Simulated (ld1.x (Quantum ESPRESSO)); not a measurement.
# An ultrasoft potential for ytterbium, from input to tests

Aim: build the potential from the settings below, then test how well it stands in for the atom: other configurations, scattering, ghost states and the plane-wave cutoff that it needs.

Method: ld1.x (Quantum ESPRESSO) 7.5, PBE, scalar-relativistic.

**1. The atom and the settings**

Typed settings, in words:

* element: ytterbium (Yb, Z = 70)
* type: ultrasoft
* frozen core: [Kr] 4d10
* valence charge: 24
* reference configuration: 4f14 5s2 5p6 5d0 6s2 6p0
* partial waves: 5s (bound): rcut 1.55, rcutus 1.80 bohr; 6s (bound): rcut 1.55, rcutus 1.80 bohr; 5p (bound): rcut 2.35, rcutus 3.00 bohr; 6p (bound, empty): rcut 2.35, rcutus 3.00 bohr; 5d (bound, empty): rcut 2.50, rcutus 2.75 bohr; 5d channel at 1.55 Ry: rcut 2.50, rcutus 2.75 bohr; 4f (bound): rcut 1.15, rcutus 1.35 bohr; 4f channel at 2.75 Ry: rcut 1.15, rcutus 1.35 bohr
* local potential: all-electron potential smoothed inside 1.50 bohr (lloc = -1)
* core correction: Bessel-smoothed model core inside 0.85 bohr
* augmentation charge: PSQ, inside the norm-conserving radii

**2. Generating the potential**

Contents of Yb.in:

```
 &input
   title='Yb', zed=70., rel=1, dft='PBE', iswitch=3,
   config='[Xe] 4f14 5d0 6s2 6p0',
   nld=4, rlderiv=3.25, eminld=-6.0, emaxld=5.0, deld=0.02
 /
 &inputp
   pseudotype=3, tm=.true., lloc=-1, rcloc=1.50,
   nlcc=.true., new_core_ps=.true., rcore=0.85,
   which_augfun='PSQ', rmatch_augfun_nc=.true.,
   file_pseudopw='Yb.UPF', file_wfcaegen='ae.wfc', file_wfcncgen='nc.wfc', file_beta='beta', file_chi='chi', file_wfcusgen='us.wfc'
 /
8
5S  1  0   2.00   0.00  1.55  1.80  0.0
6S  2  0   2.00   0.00  1.55  1.80  0.0
5P  2  1   6.00   0.00  2.35  3.00  0.0
6P  3  1   0.00   0.00  2.35  3.00  0.0
5D  3  2   0.00   0.00  2.50  2.75  0.0
5D  3  2   0.00   1.55  2.50  2.75  0.0
4F  4  3  14.00   0.00  1.15  1.35  0.0
4F  4  3   0.00   2.75  1.15  1.35  0.0
 &test
   configts(1)='4f14 5s2 5p6 5d0 6s2 6p0'
 /
```

Command:

```sh
$ ld1.x < Yb.in > Yb.out
```

The output, Yb.out (without the banner and most projector matrices):

```text
     Program LD1 v.7.5
     --------------------------- All-electron run ----------------------------

     Yb
     scalar relativistic calculation

     atomic number is 70.00
     dft =PBE   lsd =0 sic =0 latt =0  beta=0.20 tr2=1.0E-14
     Exchange-correlation= PBE
                           (   1   4   3   4   0   0   0)
     mesh =1269 r(mesh) =  99.63413 a.u. xmin = -7.00 dx = 0.01250
     1 Ry =  13.60569312 eV, c = 137.03599908

     n l     nl                  e(Ry)          e(Ha)          e(eV)
     1 0     1S 1( 2.00)     -4501.4844     -2250.7422    -61245.8154
     2 0     2S 1( 2.00)      -762.6556      -381.3278    -10376.4579
     2 1     2P 1( 6.00)      -672.0889      -336.0445     -9144.2359
     3 0     3S 1( 2.00)      -171.9014       -85.9507     -2338.8370
     3 1     3P 1( 6.00)      -144.6057       -72.3028     -1967.4603
     4 0     4S 1( 2.00)       -33.8182       -16.9091      -460.1197
     4 1     4P 1( 6.00)       -24.8609       -12.4305      -338.2503
     3 2     3D 1(10.00)      -111.3992       -55.6996     -1515.6638
     5 0     5S 1( 2.00)        -4.0368        -2.0184       -54.9231
     5 1     5P 1( 6.00)        -2.0154        -1.0077       -27.4211
     4 2     4D 1(10.00)       -13.0777        -6.5388      -177.9311
     4 3     4F 1(14.00)        -0.2214        -0.1107        -3.0118
     5 2     5D 1( 0.00)        -0.0489        -0.0245        -0.6658
     6 0     6S 1( 2.00)        -0.2880        -0.1440        -3.9184
     6 1     6P 1( 0.00)        -0.0813        -0.0406        -1.1057

     final scf error:  2.3E-15 reached in  38 iterations

     Etot =  -28119.618122 Ry,  -14059.809061 Ha, -382586.894902 eV

     Ekin =   30648.268580 Ry,   15324.134290 Ha,  416990.937057 eV
     Encl =  -69224.606104 Ry,  -34612.303052 Ha, -941848.747218 eV
     Eh   =   11042.278697 Ry,    5521.139348 Ha,  150237.855324 eV
     Exc  =    -585.559294 Ry,    -292.779647 Ha,   -7966.940066 eV

     normalization and overlap integrals

     s(1S/1S) =  1.000000  <r> =   0.0197  <r2> =    0.0005  r(max) =   0.0123
     s(2S/2S) =  1.000000  <r> =   0.0833  <r2> =    0.0082  r(max) =   0.0708
     s(2P/2P) =  1.000000  <r> =   0.0741  <r2> =    0.0067  r(max) =   0.0572
     s(3S/3S) =  1.000000  <r> =   0.2167  <r2> =    0.0537  r(max) =   0.1997
     s(3P/3P) =  1.000000  <r> =   0.2162  <r2> =    0.0542  r(max) =   0.1972
     s(4S/4S) =  1.000000  <r> =   0.4879  <r2> =    0.2688  r(max) =   0.4557
     s(4P/4P) =  1.000000  <r> =   0.5182  <r2> =    0.3057  r(max) =   0.4790
     s(3D/3D) =  1.000000  <r> =   0.1961  <r2> =    0.0451  r(max) =   0.1595
     s(5S/5S) =  1.000000  <r> =   1.2082  <r2> =    1.6466  r(max) =   1.0661
     s(5P/5P) =  1.000000  <r> =   1.4508  <r2> =    2.4071  r(max) =   1.2386
     s(4D/4D) =  1.000000  <r> =   0.5600  <r2> =    0.3644  r(max) =   0.4912
     s(4F/4F) =  1.000001  <r> =   0.7913  <r2> =    0.8865  r(max) =   0.4851
     s(5D/5D) =  1.000000  <r> =   3.9147  <r2> =   20.6167  r(max) =   2.1202
     s(6S/6S) =  1.000000  <r> =   3.9257  <r2> =   17.6385  r(max) =   3.2838
     s(6P/6P) =  1.000000  <r> =   5.8547  <r2> =   39.8916  r(max) =   4.6600

     ------------------------ End of All-electron run ------------------------

     --------------------- Generating US pseudopotential ---------------------

      Generating local potential from pseudized AE potential:
      Matching radius rcloc =   1.5000

      Local pseudo, rcloc= 1.494 Estimated cut-off energy=    11.22 Ry

      Computing core charge for nlcc:

       r > 0.85 : true rho core
      Core charge pseudized with two Bessel functions
      Integrated core pseudo-charge :  20.71
      Wfc-us  5S rcutus= 1.780  Estimated cut-off energy=    16.94 Ry
      Wfc-us  6S rcutus= 1.780  Estimated cut-off energy=    33.06 Ry
      Wfc-us  5P rcutus= 3.009  Estimated cut-off energy=     9.79 Ry
      Wfc-us  6P rcutus= 3.009  Estimated cut-off energy=    18.40 Ry
      Wfc-us  5D rcutus= 2.722  Estimated cut-off energy=    15.11 Ry
      Wfc-us  5D rcutus= 2.722  Estimated cut-off energy=    27.19 Ry
      Wfc-us  4F rcutus= 1.352  Estimated cut-off energy=    87.23 Ry
      Wfc-us  4F rcutus= 1.352  Estimated cut-off energy=    74.04 Ry

      Problem with multipole  4  1:  6  2 l3=  3     -0.0000339

     Q pseudized with Bessel functions
     Expected ecutrho=     449.5278 due to l1=  2   l2=  3

     ------------------- End of pseudopotential generation -------------------

     [... the all-electron block is printed once more ...]


     Computing logarithmic derivative in   3.26342
     Computing logarithmic derivative in   3.26342
     Computing the partial wave expansion
     R is outside the sphere for l=    0 j= 0.00
     R is outside the sphere for l=    0 j= 0.00
     R is outside the sphere for l=    1 j= 0.00
     R is outside the sphere for l=    1 j= 0.00
     R is outside the sphere for l=    2 j= 0.00
     R is outside the sphere for l=    2 j= 0.00
     R is outside the sphere for l=    3 j= 0.00
     R is outside the sphere for l=    3 j= 0.00

     ---------------------- Testing the pseudopotential ----------------------

     Yb
     scalar relativistic calculation

     atomic number is 70.00   valence charge is 24.00
     dft =PBE   lsd =0 sic =0 latt =0  beta=0.20 tr2=1.0E-14
     mesh =1269 r(mesh) =  99.63413 xmin = -7.00 dx = 0.01250

     n l     nl             e AE (Ry)        e PS (Ry)    De AE-PS (Ry)
     4 3     4F   1(14.00)       -0.22136       -0.22197        0.00061
     1 0     5S   1( 2.00)       -4.03678       -4.03675       -0.00003
     2 1     5P   1( 6.00)       -2.01541       -2.01549        0.00008
     3 2     5D   1( 0.00)       -0.04894       -0.04898        0.00004
     2 0     6S   1( 2.00)       -0.28800       -0.28800        0.00000
     3 1     6P   1( 0.00)       -0.08127       -0.08122       -0.00005

     eps = 1.1E-15  iter = 11

     Etot =  -28119.618122 Ry,  -14059.809061 Ha, -382586.894902 eV
     Etotps =  -577.098930 Ry,    -288.549465 Ha,   -7851.830940 eV

     Ekin =      82.503419 Ry,      41.251709 Ha,    1122.516197 eV
     Encl =   -1161.033994 Ry,    -580.516997 Ha,  -15796.672232 eV
     Ehrt =     485.568944 Ry,     242.784472 Ha,    6606.502036 eV
     Ecxc =    -141.700076 Ry,     -70.850038 Ha,   -1927.927754 eV
     (Ecc =     -75.062955 Ry,     -37.531478 Ha,   -1021.283535 eV)
     Epseu=     157.562779 Ry,      78.781389 Ha,    2143.750814 eV

     ---------------------- End of pseudopotential test ----------------------
```

Run time: 6.2 s. Hardware: 1 thread of AMD EPYC 7R13, shared host. (Generation and the later configuration tests together.)

All-electron and pseudo partial waves u(r) = r·R(r), from the program's wave files:

```
r (bohr)    6p AE    6p PS
   0.150   0.0632   0.0262
   0.300  -0.0515   0.1004
   0.450  -0.0883   0.2103
   0.600  -0.0086   0.3377
   0.750   0.0836   0.4620
   0.900   0.1445   0.5631
   1.050   0.1687   0.6254
   1.200   0.1634   0.6396
   1.350   0.1376   0.6044
   1.500   0.0989   0.5254
   1.650   0.0533   0.4143
   1.800   0.0048   0.2859
   1.950  -0.0440   0.1552
   2.100  -0.0915   0.0348
   2.250  -0.1365  -0.0670
   2.400  -0.1785  -0.1470
   2.550  -0.2172  -0.2065
   2.700  -0.2527  -0.2505
   2.850  -0.2848  -0.2847
   3.000  -0.3137  -0.3137
   3.150  -0.3394  -0.3394
   3.300  -0.3621  -0.3621
   3.450  -0.3819  -0.3819
   3.600  -0.3987  -0.3987
   3.750  -0.4128  -0.4128
   3.900  -0.4243  -0.4243
```

**3. Configuration tests**

Contents of Yb.test.in:

```
 &input
   title='Yb', zed=70., rel=1, dft='PBE', iswitch=2,
   config='[Xe] 4f14 5d0 6s2 6p0'
 /
 &test
   file_pseudo='Yb.UPF', nconf=8,
   configts(1)='4f14 5s2 5p6 5d0 6s2 6p0',
   configts(2)='4f14 5s2 5p6 5d0 6s1 6p0',
   configts(3)='4f14 5s2 5p6 5d0 6s0 6p0',
   configts(4)='4f13 5s2 5p6 5d0 6s0 6p0',
   configts(5)='4f14 5s2 5p6 5d0.5 6s1.5 6p0',
   configts(6)='4f13 5s2 5p6 5d1 6s2 6p0',
   configts(7)='4f14 5s2 5p5 5d0 6s2 6p0',
   configts(8)='4f14 5s2 5p6 5d0 6s0 6p1'
 /
```

Command:

```sh
$ ld1.x < Yb.test.in > Yb.test.out
```

Yb.test.out, the pseudopotential blocks, each with the warnings that came before it:

```text
     ---------------------- Testing the pseudopotential ----------------------

     Yb
     scalar relativistic calculation

     atomic number is 70.00   valence charge is 24.00
     dft =PBE   lsd =0 sic =0 latt =0  beta=0.20 tr2=1.0E-14
     mesh =1269 r(mesh) =  99.63413 xmin = -7.00 dx = 0.01250

     n l     nl             e AE (Ry)        e PS (Ry)    De AE-PS (Ry)
     4 3     4F   1(14.00)       -0.22136       -0.22197        0.00061
     1 0     5S   1( 2.00)       -4.03678       -4.03675       -0.00003
     2 1     5P   1( 6.00)       -2.01541       -2.01549        0.00008
     3 2     5D   1( 0.00)       -0.04894       -0.04898        0.00004
     2 0     6S   1( 2.00)       -0.28800       -0.28800        0.00000
     3 1     6P   1( 0.00)       -0.08127       -0.08122       -0.00005

     eps = 1.1E-15  iter = 11

     Etot =  -28119.618122 Ry,  -14059.809061 Ha, -382586.894903 eV
     Etotps =  -577.098930 Ry,    -288.549465 Ha,   -7851.830940 eV

     Ekin =      82.503419 Ry,      41.251709 Ha,    1122.516196 eV
     Encl =   -1161.033994 Ry,    -580.516997 Ha,  -15796.672232 eV
     Ehrt =     485.568944 Ry,     242.784472 Ha,    6606.502036 eV
     Ecxc =    -141.700076 Ry,     -70.850038 Ha,   -1927.927754 eV
     (Ecc =     -75.062955 Ry,     -37.531478 Ha,   -1021.283535 eV)
     Epseu=     157.562779 Ry,      78.781389 Ha,    2143.750814 eV

     ---------------------- End of pseudopotential test ----------------------

     ---------------------- Testing the pseudopotential ----------------------

     Yb
     scalar relativistic calculation

     atomic number is 70.00   valence charge is 24.00
     dft =PBE   lsd =0 sic =0 latt =0  beta=0.20 tr2=1.0E-14
     mesh =1269 r(mesh) =  99.63413 xmin = -7.00 dx = 0.01250

     n l     nl             e AE (Ry)        e PS (Ry)    De AE-PS (Ry)
     4 3     4F   1(14.00)       -0.71593       -0.71721        0.00128
     1 0     5S   1( 2.00)       -4.53711       -4.54126        0.00415
     2 1     5P   1( 6.00)       -2.51482       -2.51654        0.00172
     3 2     5D   1( 0.00)       -0.47471       -0.47493        0.00022
     2 0     6S   1( 1.00)       -0.68165       -0.68224        0.00059
     3 1     6P   1( 0.00)       -0.40642       -0.41025        0.00383

     eps = 2.2E-16  iter = 16

     Etot =  -28119.138079 Ry,  -14059.569039 Ha, -382580.363580 eV
     Etotps =  -576.618531 Ry,    -288.309265 Ha,   -7845.294777 eV
     dEtot_ae =       0.480043 Ry
     dEtot_ps =       0.480399 Ry,   Delta E=      -0.000356 Ry

     Ekin =      82.196855 Ry,      41.098427 Ha,    1118.345184 eV
     Encl =   -1149.075151 Ry,    -574.537576 Ha,  -15633.963881 eV
     Ehrt =     473.937366 Ry,     236.968683 Ha,    6448.246364 eV
     Ecxc =    -141.421614 Ry,     -70.710807 Ha,   -1924.139084 eV
     (Ecc =     -75.062955 Ry,     -37.531478 Ha,   -1021.283535 eV)
     Epseu=     157.744013 Ry,      78.872007 Ha,    2146.216639 eV

     ---------------------- End of pseudopotential test ----------------------

     Warning: n=1, l=0 expected 0 nodes, found 1
     Warning: n=2, l=1 expected 0 nodes, found 1
     ---------------------- Testing the pseudopotential ----------------------

     Yb
     scalar relativistic calculation

     atomic number is 70.00   valence charge is 24.00
     dft =PBE   lsd =0 sic =0 latt =0  beta=0.20 tr2=1.0E-14
     mesh =1269 r(mesh) =  99.63413 xmin = -7.00 dx = 0.01250

     n l     nl             e AE (Ry)        e PS (Ry)    De AE-PS (Ry)
     4 3     4F   1(14.00)       -1.29606       -1.31455        0.01849  !
     1 0     5S   1( 2.00)       -5.12455       -5.14794        0.02339  !
     2 1     5P   1( 6.00)       -3.09810       -3.11306        0.01496  !
     3 2     5D   1( 0.00)       -0.98342       -0.98948        0.00606  !
     2 0     6S   1( 0.00)       -1.12126       -1.12583        0.00457
     3 1     6P   1( 0.00)       -0.76823       -0.79210        0.02387  !

     eps = 5.6E-15  iter = 25

     Etot =  -28118.238053 Ry,  -14059.119027 Ha, -382568.118111 eV
     Etotps =  -575.716027 Ry,    -287.858014 Ha,   -7833.015595 eV
     dEtot_ae =       1.380069 Ry
     dEtot_ps =       1.382902 Ry,   Delta E=      -0.002834 Ry

     Ekin =      81.289989 Ry,      40.644994 Ha,    1106.006640 eV
     Encl =   -1134.555589 Ry,    -567.277794 Ha,  -15436.415174 eV
     Ehrt =     460.463298 Ry,     230.231649 Ha,    6264.922325 eV
     Ecxc =    -141.110803 Ry,     -70.555402 Ha,   -1919.910286 eV
     (Ecc =     -75.062955 Ry,     -37.531478 Ha,   -1021.283535 eV)
     Epseu=     158.197078 Ry,      79.098539 Ha,    2152.380900 eV

     ---------------------- End of pseudopotential test ----------------------
```

5 tests gave no usable energy difference (4f13 5s2 5p6 5d0 6s0 6p0; 4f14 5s2 5p6 5d0.5 6s1.5 6p0; 4f13 5s2 5p6 5d1 6s2 6p0; 4f14 5s2 5p5 5d0 6s2 6p0; others); the test run stopped with "negative rho".

The tests as a table, with energies relative to 4f14 5s2 5p6 5d0 6s2 6p0. A star marks tests that logged a warning. The frozen-core shift comes from a second all-electron run, not shown, with the core orbitals held at their reference shape; it is that run's ΔE less the relaxed one.

```csv
valence configuration,charge,ΔE all-electron (eV),error AE − PS (meV),frozen-core shift (meV)
4f14 5s2 5p6 5d0 6s1 6p0,+1,6.531,-4.8,+3.8
4f14 5s2 5p6 5d0 6s0 6p0 *,+2,18.777,-39,+10
```

**4. Scattering by logarithmic derivatives**

Taken from the files of the generation run. The phase is arctan(r·u′/u) with u = r·R, unwrapped, with energies in Ry. A pole is an energy at which the radial function vanishes at the test radius. The pseudo phase is shifted by a multiple of π to meet the all-electron one at the reference energy. Levels narrower than the energy grid can be missing from the poles. Left out: s, p, d, where the overlap operator is not positive , so their phases aren't trusted. The last column is the largest difference on the grid between −1 and +1 Ry.

| channel | radius (bohr) | reference (Ry) | poles AE | poles PS | window around the reference with phases within 0.05 rad (Ry) | largest difference near zero (rad) |
| --- | --- | --- | --- | --- | --- | --- |
| f | 3.26 | -0.22 | -0.20, 2.92 | -0.21, 2.92 | the whole range | 0.001 |

Phases (rad) along the scan:

```
E (Ry)    f AE    f PS
 -6.00   1.452   1.452
 -5.48   1.447   1.447
 -4.96   1.441   1.441
 -4.44   1.435   1.435
 -3.92   1.427   1.427
 -3.40   1.419   1.419
 -2.88   1.408   1.408
 -2.36   1.395   1.395
 -1.84   1.378   1.378
 -1.32   1.354   1.354
 -0.80   1.319   1.319
 -0.28   1.177   1.176
  0.24  -1.934  -1.934
  0.76  -2.147  -2.147
  1.28  -3.008  -3.007
  1.80  -4.265  -4.265
  2.32  -4.573  -4.573
  2.84  -4.697  -4.697
  3.36  -4.784  -4.784
  3.88  -4.880  -4.880
  4.40  -5.078  -5.075
  4.92  -6.150  -6.112
```

**5. Plane-wave convergence, by spherical Bessel functions**

A separate test, outside the generator: the pseudo-atom's Hamiltonian at the reference potential is diagonalised in spherical Bessel functions j_l(qr) that vanish at 20 bohr, with q² up to the cutoff.

No cutoffs are read. The overlap operator is not positive in s, p, d (lowest eigenvalue -1.015), so the test is not defined there. The ghost test is not conclusive.

**6. What came out**

```
                                                quantity                                                                                  value
                                                 cutoffs                                                                         not determined
                                            bound ghosts                                                                         not determined
                            largest test error (AE − PS)  -39 meV, for 4f14 5s2 5p6 5d0 6s0 6p0 (this test logged a warning) (5 tests unsolved)
largest phase difference near zero energy, channels read                                                                              0.001 rad
         lowest eigenvalue of the overlap (Bessel basis)                                                                             -1.015 (p)
               density cutoff estimated by the generator                                                                                 450 Ry
```

In words: The overlap operator is not positive definite in s, p, d, so a plane-wave run would break down once the basis is large enough. The worst unpolarised test, 4f14 5s2 5p6 5d0 6s0 6p0, is off by 39 meV on 18.8 eV; by total energies transferability rates as fair where solved. The test run broke off, so later configurations gave nothing; the verdict rests on few tests. No cutoffs are read. Ghosts could not be judged. Near zero energy the phases of the channels with partial waves that could be evaluated agree within 0.001 rad.
